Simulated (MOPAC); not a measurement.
# B2Cl4 (SMILES ClB(Cl)B(Cl)Cl) at MNDO

What is the vertical ionisation energy of B2Cl4 at MNDO? 

The results are computed with MOPAC 23.2.5.

3 further runs of the same task are left out: 3 set aside as unsound or not needed.

## 1. The molecule

The species is B2Cl4 (6 atoms), meant as a singlet with charge 0. As SMILES, `ClB(Cl)B(Cl)Cl`. Geometry: optimised at MNDO.

Bond lengths: Cl1–B2 1.761 Å, B2–Cl3 1.761 Å, B2–B4 1.647 Å, B4–Cl5 1.761 Å, B4–Cl6 1.761 Å. Angles: Cl1–B2–Cl3 119.3°, Cl1–B2–B4 120.4°, Cl3–B2–B4 120.4°, B2–B4–Cl5 120.4°, B2–B4–Cl6 120.4°, Cl5–B4–Cl6 119.3°.

## 2. Vibrational wavenumbers at MNDO

Input file input.mop:

```
FORCE THERMO(298,398,100) MNDO AUX(PRECISION=6) THREADS=1
MNDO frequencies

Cl -1.120908 1 -1.982996 1 -0.247911 1
B -0.182471 1 -0.666235 1 0.450009 1
Cl 0.347277 1 -0.780383 1 2.125684 1
B 0.195358 1 0.657427 1 -0.454305 1
Cl 1.683605 1 0.697841 1 -1.395072 1
Cl -0.884504 1 2.048150 1 -0.491230 1
```

On the command line:

```
$ mopac input.mop
```

input.out:

```text
MOPAC v23.2.5
MNDO CALCULATION RESULTS
[...]
           Empirical Formula: Cl4 B2  =     6 atoms
      MOLECULAR POINT GROUP   :   D2d
[...]
 DIPOLE           X         Y         Z       TOTAL
 POINT-CHG.     0.000     0.000     0.000     0.000
 HYBRID         0.000     0.000     0.000     0.000
 SUM            0.000     0.000     0.000     0.000
          GRADIENT NORM =   0.02045
[...]
          ZERO POINT ENERGY       9.052 KCAL/MOL
[...]
 FREQUENCY            43.20         B 4 -- Cl5         +25.0% ( 91.5%)      0.0%
[...]
 FREQUENCY           109.47         B 2 -- B 4         +39.1% (256.5%)      0.0%
[...]
 FREQUENCY           522.92         B 2 -- B 4         +32.6% ( 91.8%)      0.0%
[...]
 FREQUENCY           791.27         B 4 -- Cl6         +21.1% ( 79.5%)     55.4%
[...]
 FREQUENCY          1060.21         B 2 -- B 4         +29.5% ( 84.2%)      0.0%
[...]
 FREQUENCY          1221.81         B 2 -- B 4         +41.9% ( 96.2%)    100.0%
[...]
   TEMP. (K)   PARTITION FUNCTION   H.O.F.    ENTHALPY  HEAT CAPACITY ENTROPY
                                   KCAL/MOL   CAL/MOLE    CAL/K/MOL  CAL/K/MOL
 298.00  VIB.     0.1067D+03                  2622.5153    14.7138    18.0815
         ROT.     0.2054D+06                   888.2803     2.9808    27.2900
         INT.     0.2193D+08                  3510.7956    17.6946    45.3715
         TRA.     0.2020D+28                  1480.4672     4.9680    41.1800
         TOT.                     -116.460    4991.2628    22.6626    86.5515
 298.00  VIB.     0.1067D+03                  2622.5153    14.7138    18.0815
         ROT.     0.2054D+06                   888.2803     2.9808    27.2900
[...]
           FORCE CONSTANT IN CARTESIAN COORDINATES (Millidynes/A)
    ATOM   CHEMICAL       X               Y               Z
   NUMBER   SYMBOL  FORCE CONSTANT  FORCE CONSTANT  FORCE CONSTANT
      1      Cl        4.656482        0.363186        0.130553
      2       B        5.982293        5.977670        1.597745
      3      Cl        1.430937        3.588731        0.130553
      4       B        2.716532        4.856466        5.984710
      5      Cl        0.459702        1.088854        3.601665
      6      Cl        0.459344        1.088653        3.602224
[...]
 * JOB ENDED NORMALLY *
[...]
```

Wall time 0.06 s (1 thread of Arm Neoverse N1, shared host).

## 3. The doublet cation: the energy at MNDO

Input file b2cl4.mop:

```
1SCF DISP DOUBLET CHARGE=1 UHF MNDO THREADS=1 AUX(PRECISION=6)
job B2Cl4

Cl -1.120908 1 -1.982996 1 -0.247911 1
B -0.182471 1 -0.666235 1 0.450009 1
Cl 0.347277 1 -0.780383 1 2.125684 1
B 0.195358 1 0.657427 1 -0.454305 1
Cl 1.683605 1 0.697841 1 -1.395072 1
Cl -0.884504 1 2.048150 1 -0.491230 1
```

On the command line:

```
$ mopac b2cl4.mop
```

b2cl4.out:

```text
MOPAC v23.2.5
MNDO CALCULATION RESULTS
[...]
           Empirical Formula: Cl4 B2  =     6 atoms
      MOLECULAR POINT GROUP   :   D2d
[...]
     SCF FIELD WAS ACHIEVED
[...]
                              SUM =        154.21930 KCAL/MOL = FINAL HEAT OF FORMATION
          TOTAL ENERGY            =      -1551.21251 EV
          ELECTRONIC ENERGY       =      -3712.96283 EV
          CORE-CORE REPULSION     =       2161.75032 EV
          COSMO AREA              =        155.50 SQUARE ANGSTROMS
          COSMO VOLUME            =        150.85 CUBIC ANGSTROMS
          IONIZATION POTENTIAL    =         17.731156 EV
          ALPHA SOMO LUMO (EV)    =        -17.731 -7.691
          BETA  SOMO LUMO (EV)    =        -17.932-11.481
          NO. OF ALPHA ELECTRONS  =         17
          NO. OF BETA  ELECTRONS  =         16
          MOLECULAR WEIGHT        =        163.4320         POINT GROUP:  D2d
[...]
                             CARTESIAN COORDINATES
   1   Cl       -1.120908000    -1.982996000    -0.247911000
   2    B       -0.182471000    -0.666235000     0.450009000
   3   Cl        0.347277000    -0.780383000     2.125684000
   4    B        0.195358000     0.657427000    -0.454305000
   5   Cl        1.683605000     0.697841000    -1.395072000
   6   Cl       -0.884504000     2.048150000    -0.491230000
           Empirical Formula: Cl4 B2  =     6 atoms
      MOLECULAR POINT GROUP   :   D2d
[...]
              NET ATOMIC CHARGES AND DIPOLE CONTRIBUTIONS
  ATOM NO.   TYPE          CHARGE      No. of ELECS.   s-Pop       p-Pop
    1         Cl           0.173471        6.8265     1.97789     4.84864
    2          B           0.153059        2.8469     1.22483     1.62211
    3         Cl           0.173482        6.8265     1.97788     4.84863
    4          B           0.153048        2.8470     1.22483     1.62212
    5         Cl           0.173477        6.8265     1.97788     4.84864
    6         Cl           0.173464        6.8265     1.97788     4.84865
 DIPOLE           X         Y         Z       TOTAL
 POINT-CHG.     0.000    -0.000     0.000     0.000
 HYBRID         0.000    -0.000    -0.000     0.000
 SUM            0.000    -0.000     0.000     0.000
[...]
                    (S**2)  =    0.777389
[...]
 * JOB ENDED NORMALLY *
[...]
```

Run time: 0.04 s. Hardware: 1 thread of Arm Neoverse N1, shared host.

## 4. Summary of results

Level: MNDO.

| quantity | value |
| --- | --- |
| run 2, MNDO: heat of formation | -116.5 kcal/mol |
| run 2, MNDO: lowest harmonic wavenumber | 43 cm⁻¹ |
| run 2, MNDO: highest harmonic wavenumber | 1222 cm⁻¹ |
| run 2, MNDO: zero-point energy | 37.9 kJ/mol |
| doublet cation: total energy | -57.00601 Eh |
| doublet cation: HOMO energy (over α and β) | -17.73 eV |
| doublet cation: heat of formation | 154.2 kcal/mol |
| doublet cation: ⟨S²⟩ | 0.777 |
| vertical ionisation energy (to the doublet cation) | 11.738 eV |

What this shows: The vertical ionisation energy comes to 11.74 eV (1133 kJ/mol). All 12 modes (run 2, MNDO) are real, so the shape is a minimum at this level.
